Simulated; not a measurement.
# Te2Pb (fluorite type): maximally localised Wannier functions, part 2 of 3

Where do the localised orbitals of Te2Pb (fluorite type) sit, how far are they spread, and how do the settings change that? The runs, in order: 

Plane waves, PAW; no spin-orbit coupling unless a run is so named. Earlier steps stand in the parts before.

## (4) PBE, all s p, disentangled, 4×4×4

Input file input.yaml:

```yaml
crystal:
  lattice:
    - [0.0, 3.7966139176, 3.7966139176]
    - [3.7966139176, 0.0, 3.7966139176]
    - [3.7966139176, 3.7966139176, 0.0]
  atoms:
    - { symbol: Pb, position: [0.0, 0.0, 0.0] }
    - { symbol: Te, position: [0.25, 0.25, 0.25] }
    - { symbol: Te, position: [0.75, 0.75, 0.75] }
kpoints:
  mp_grid: { grid: [4, 4, 4] }
  band_path:
    path:
      - [[0.0, 0.0, 0.0], [0.5, 5.032812273787e-35, 0.5], [0.625, 0.25, 0.625]]
      - [[0.375, 0.375, 0.75], [0.0, 0.0, 0.0], [0.5, 0.5, 0.5], [0.5, 0.25, 0.75], [0.5, 5.032812273787e-35, 0.5]]
    npoints: 10
hamiltonian:
  xc: pbe
scf:
  occupations: { method: fermi_dirac, width: 0.02 }
  n_extra_bands: 12
output:
  forces: false
  stress: false
  eigenvalues: true
  wannier:
    kmesh: [4, 4, 4]
    projections:
      - { species: Pb, l: s, shell: 6 }
      - { species: Pb, l: p, shell: 6 }
      - { species: Te, l: s, shell: 5 }
      - { species: Te, l: p, shell: 5 }
    minimise: true
    write_hr: true
    conv_tol: 1.0e-08
    max_iter: 3000
    disentanglement: { window: [-17.76, 24.24], frozen_window: [0.24, 9.74] }
```

Run with:

```console
$ dft run input.yaml --threads 4 --pin off --max-ram 3686MiB --backend cpu --events-out ev --progress --plain --runs-dir out
```

The program printed:

```text
Warning: RAYON_NUM_THREADS=4 ignored (pool sized by the plan → 4); use --threads N
scf.n_extra_bands = 12 over 23 filled bands (N_el = 46.0): the run solves 35 bands
Engine: dft, aarch64-unknown-linux-gnu
Pseudopotentials: kind: paw
Pseudopotential: Pb, paw, valence charge 14, recommended cutoff 420 eV (normal), Pb.paw
Pseudopotential: Te, paw, valence charge 16, recommended cutoff 420 eV (normal), Te.paw
Functional definition: PBE
  parameter kappa = 0.804
  parameter beta = 0.06672455060314922
  exchange = pbe_x(kappa = kappa, mu = beta*pi^2/3)
  correlation = pbe_c(beta = beta)
Crystal: 3 atoms, lattice volume = 109.451 Å³
Basis set: ecut = 420 eV, 2109 PW (Γ)
Bands: 35, of which v1, the nominal top of the filled ones, is band 23 counted from 1 (22 counted from 0)
Symmetry: 48 space group operations
Space group: Fm-3m (ITA 225), of the structure as read, at distance tolerance 4.8e-5 Å
k-points: 8 of 64
Non-local potential: Pb, projectors of the file, l = 0: 2, l = 1: 2, l = 2: 2, l = 3: 2
Non-local potential: Te, projectors of the file, l = 0: 2, l = 1: 2, l = 2: 2, l = 3: 2
PAW form: soft (Blöchl's): semilocal exchange-correlation on the pseudo side does not see the compensation charge
PAW one-centre angular grid: Pb, 590 points (default); XC on 64 Gauss nodes
PAW one-centre angular grid: Te, 590 points (default); XC on 64 Gauss nodes
Initial density: superposition of atomic densities (neutral atoms: chi_scale 0, normalization atom), corrected by the library's trained network
Initial wavefunctions: pseudopotential atomic-orbital guess
Functional: x = pbe(κ = 0.804, μ = 0.2195149727645171), c = pbe(β = 0.06672455060314922)
SCF iter   1: F=—  HF=-25866.078525 eV  |F-HF|=—  |Δ(HF+E_count)|=         —  Δρ=1.57e-3  dr2=4.61e-3  ethr=1.77e-3  ⟨swp⟩=7.4  Hψ=1384  notcnv=0  defer=13
preconditioner: auto → LDOS  [insulator: Δε(μ)=0.194 eV  Ē_g=15.966 eV  σ=0.020 eV  W_gap=0.66  n_scr=26 (ndim 8)  ℏωp=18.1 eV  f_vac=0.084  D(μ)=6.00/eV (n_scr^D=58)  ε∞_Penn≈2.3  β→1.0]
SCF iter   2: F=—  HF=-25866.076063 eV  |F-HF|=—  |Δ(HF+E_count)|=   2.46e-3  Δρ=6.99e-4  dr2=7.54e-4  ethr=1.00e-5  ⟨swp⟩=2.2  Hψ=586  notcnv=0  defer=40
SCF iter   3: F=—  HF=-25866.075823 eV  |F-HF|=—  |Δ(HF+E_count)|=   2.40e-4  Δρ=4.78e-4  dr2=2.53e-4  ethr=1.64e-6  ⟨swp⟩=2.0  Hψ=473  notcnv=0  defer=40
SCF iter   4: F=—  HF=-25866.075741 eV  |F-HF|=—  |Δ(HF+E_count)|=   8.22e-5  Δρ=1.17e-4  dr2=2.89e-5  ethr=5.50e-7  ⟨swp⟩=2.2  Hψ=415  notcnv=0  defer=40
SCF iter   5: F=—  HF=-25866.075739 eV  |F-HF|=—  |Δ(HF+E_count)|=   1.97e-6  Δρ=2.02e-5  dr2=6.86e-7  ethr=6.28e-8  ⟨swp⟩=2.0  Hψ=298  notcnv=0  defer=40
SCF iter   6: F=—  HF=-25866.075739 eV  |F-HF|=—  |Δ(HF+E_count)|=   4.39e-8  Δρ=8.60e-6  dr2=1.34e-7  ethr=2.17e-10  ⟨swp⟩=11.4  Hψ=1357  notcnv=0
SCF iter   7: F=-25866.075739 eV  HF=-25866.075739 eV  |F-HF|=8.95e-10  |Δ(HF+E_count)|=   2.58e-8  Δρ=1.98e-6  dr2=8.78e-9  ethr=2.17e-10  ⟨swp⟩=3.0  Hψ=663  notcnv=0
SCF 1 converged in 7 iterations: F = -25866.075739 eV  dr2 = 8.78e-9
NSCF: frozen V_eff on 62 k-points
NSCF: frozen V_eff on 11 k-points
WARN: eigensolver did not converge in 2 slots of this pass, the one above among them; of largest residual over every band (k=7): 1 band(s) unlocked (lowest unlocked band 34, counted from 0; max residual 2.53e-6 eV among the unlocked bands, 2.53e-6 eV over every band); of lowest unlocked band (k=1): band 34
the Wannier pass solved 11 of the 64 points of its mesh, and has the states at the others by symmetry: states obtained by the crystal's operations at points that were solved too leave a residual of 2.95e-13 eV (read by the count's bands and the next), within 6.67e-6 eV
NSCF: frozen V_eff on 11 k-points
the Wannier pass solved 11 of the 64 points of its mesh, and has the states at the others by symmetry: states obtained by the crystal's operations at points that were solved too leave a residual of 3.64e-13 eV (read by the count's bands and the next), within 6.67e-6 eV
NSCF: frozen V_eff on 11 k-points
the Wannier pass solved 11 of the 64 points of its mesh, and has the states at the others by symmetry: states obtained by the crystal's operations at points that were solved too leave a residual of 5.01e-13 eV (read by the count's bands and the next), within 6.67e-6 eV
SCF converged after 7 iterations
Free energy (F): -25866.075739 eV
Harris-Foulkes:  -25866.075739 eV  (|F-HF|=8.95e-10)
Internal energy: -25866.068071 eV  (E = F + TS)
E sigma→0 (E₀):  -25866.071905 eV
Entropy (-TS):   -0.007668 eV (-2.556 meV/atom)
Fermi energy:    7.515570 eV
--- Per-component energies (eV) ---
  E_band       = -627.763165
  E_kinetic    = 646.856716
  E_local      = -3941.143130  (includes V_loc(G=0)·N_el)
  E_nonlocal   = -270.906264
  E_hartree    = 2183.970394
  E_xc         = -468.362354
  E_vxc        = -339.157162  (∫ρ·V_xc dr)
  E_paw        = -19728.236629  (= ΣΔE_a)
  E_vpaw       = -1091.349023  (= ΣTr[D̂ρ^β])
  E_aug_tail   = -0.000412  (compensation charges beyond the density's cutoff)
  E_ewald      = -4288.246393
  E_smearing   = -0.007668  (= −TS)
  E_closure    = -0.000000  (closes the sum)
  Σ components = -25866.075739   (vs F -25866.075739, Δ=0.00e0)
--- Band table (eV; the first three rows and the last of 8) ---
  k-point 0: bands = ["-29.0261", "-29.0261", "-29.0261", "-29.0256", "-29.0256", "-29.0226", "-29.0226", "-29.0226", "-29.0140", "-29.0140", "-9.0777", "-9.0777", "-9.0777", "-9.0501", "-9.0501", "-4.5468", "-1.9615", "1.5142", "5.2793", "5.2793", "5.2793", "6.3892", "6.3892", "6.3892", "9.3203", "9.3203", "9.3203", "12.7196", "12.7196", "13.0943", "18.2216", "18.2216", "18.2216", "20.8713", "20.8713"]
  k-point 1: bands = ["-29.0256", "-29.0256", "-29.0256", "-29.0239", "-29.0239", "-29.0231", "-29.0231", "-29.0231", "-29.0157", "-29.0157", "-9.0835", "-9.0753", "-9.0753", "-9.0501", "-9.0501", "-4.1827", "-2.2656", "0.7376", "5.0272", "5.0689", "5.0689", "6.2322", "6.2322", "7.5262", "9.8806", "9.8806", "10.1297", "13.9478", "13.9478", "14.2758", "15.8818", "16.6259", "16.6259", "19.9564", "19.9564"]
  k-point 2: bands = ["-29.0245", "-29.0244", "-29.0244", "-29.0243", "-29.0243", "-29.0242", "-29.0198", "-29.0198", "-29.0198", "-29.0198", "-9.0897", "-9.0732", "-9.0732", "-9.0497", "-9.0497", "-3.3347", "-3.0880", "0.1125", "4.9351", "4.9351", "5.2612", "5.9895", "5.9895", "7.7225", "10.8867", "10.8867", "12.1132", "13.3494", "14.3246", "14.3246", "17.0524", "17.0524", "17.2675", "17.4464", "17.4464"]
  k-point 7: bands = ["-29.0254", "-29.0253", "-29.0243", "-29.0243", "-29.0234", "-29.0233", "-29.0230", "-29.0230", "-29.0165", "-29.0165", "-9.0835", "-9.0835", "-9.0683", "-9.0515", "-9.0492", "-2.9508", "-2.9508", "-0.8863", "3.4299", "5.3066", "5.3066", "6.3099", "8.2392", "8.2429", "10.3644", "11.3125", "11.3125", "14.1098", "15.1157", "15.1157", "15.1800", "16.5736", "16.5736", "18.0539", "18.6580"]
Wannier search: line search 1 of at most 3000: gauge-dependent spread (as the search counts it) 9.2934865 Å², largest recent change 1.8e0 Å² and fall left 4.1e-3 Å² against conv_tol 1.0e-8 Å², 0 stops escaped
```

It took 9.3 s on 4 threads of Arm Neoverse V1, shared host; peak memory 0.48 GiB.

The eigensolver's warning concerns residuals under 0.0001 eV, too small to move the results.

The windows are typed on the program's own energy scale, on which the last band filled by count tops at 8.24 eV (the bands overlap, so it is not filled everywhere).

The head of wannier.spreads.toml:

```toml
omega_i_ang2 = 18.200703629479264
omega_d_ang2 = 0.00423889091411432
omega_od_ang2 = 4.335066922721866
omega_total_ang2 = 22.540009443115245
least_projectability = 0.8767122431342865
b_vectors_match_mmn = true
n_iter = 40
converged = true
rejected_fitted_steps = 0
dis_converged = true
dis_n_iter = 110
dis_n_moved = 0
dis_level_miss = 0.015030082961576008
```

The functions (centres in Å, on-site energies from the highest level of the last filled band):

```
 n       x       y       z  spread (Å²)  on-site (eV)  nearest atoms  distance (Å)
 1   0.381  -0.381  -0.381        2.232        -1.364            Pb1          0.66
 2  -0.381  -0.381   0.381        2.232        -1.364            Pb1          0.66
 3   0.381   0.381   0.381        2.232        -1.364            Pb1          0.66
 4  -0.381   0.381  -0.381        2.232        -1.364            Pb1          0.66
 5   2.294   2.294   2.294        1.705        -3.802            Te2          0.68
 6   5.300   5.300   5.300        1.698        -3.819            Te3          0.68
 7   1.503   2.294   1.503        1.705        -3.802            Te2          0.68
 8   1.503   1.503   2.294        1.705        -3.802            Te2          0.68
 9   2.294   1.503   1.503        1.705        -3.802            Te2          0.68
10   5.300   6.090   6.090        1.698        -3.819            Te3          0.68
11   6.090   5.300   6.090        1.698        -3.819            Te3          0.68
12   6.090   6.090   5.300        1.698        -3.819            Te3          0.68
```

The largest hoppings ⟨m, 0|H|n, R⟩, one of each Hermitian pair (signs follow the phases of the functions):

```
 m   n      R  distance (Å)  t (eV)
 7   9  0 0 0          1.12  -2.315
 5   9  0 0 0          1.12   2.315
 5   7  0 0 0          1.12   2.315
 8   9  0 0 0          1.12  -2.315
 7   8  0 0 0          1.12  -2.315
 5   8  0 0 0          1.12   2.315
11  12  0 0 0          1.12  -2.311
 6  12  0 0 0          1.12  -2.311
 6  11  0 0 0          1.12  -2.311
10  12  0 0 0          1.12  -2.311
10  11  0 0 0          1.12  -2.311
 6  10  0 0 0          1.12  -2.311
 3   4  0 0 0          1.08  -2.306
 1   3  0 0 0          1.08  -2.306
```

Interpolated bands at the corners of the path, eV from the highest level of the last filled band (the lowest 4 left out):

```
point     e5     e6     e7     e8     e9   e10   e11   e12
    Γ  -2.96  -2.96  -1.85  -1.85  -1.85  1.08  1.08  1.08
    X  -4.55  -2.57  -0.21  -0.21   0.24  1.54  3.84  3.84
    U  -4.28  -1.89  -1.59  -0.82   0.04  3.04  3.31  3.36
    K  -4.28  -1.89  -1.59  -0.82   0.04  3.04  3.31  3.36
    Γ  -2.96  -2.96  -1.85  -1.85  -1.85  1.08  1.08  1.08
    L  -3.30  -2.98  -2.25  -2.25  -0.52  2.86  2.86  3.93
    W  -2.93  -2.93  -1.93   0.00   0.00  2.69  3.33  3.33
    X  -4.55  -2.57  -0.21  -0.21   0.24  1.54  3.84  3.84
```

Along the path each interpolated band stays within 0.62, 0.14, 0.02, 0.04, 0.04, 0.05, 0.06, 0.06, 0.05, 0.38, 0.49, 0.36 eV of the nearest computed level, from the lowest band up; bands outside the frozen window needn't match, and between the mesh's points a coarse mesh lets the others stray too.

(Part 2 of 3 ends here.)
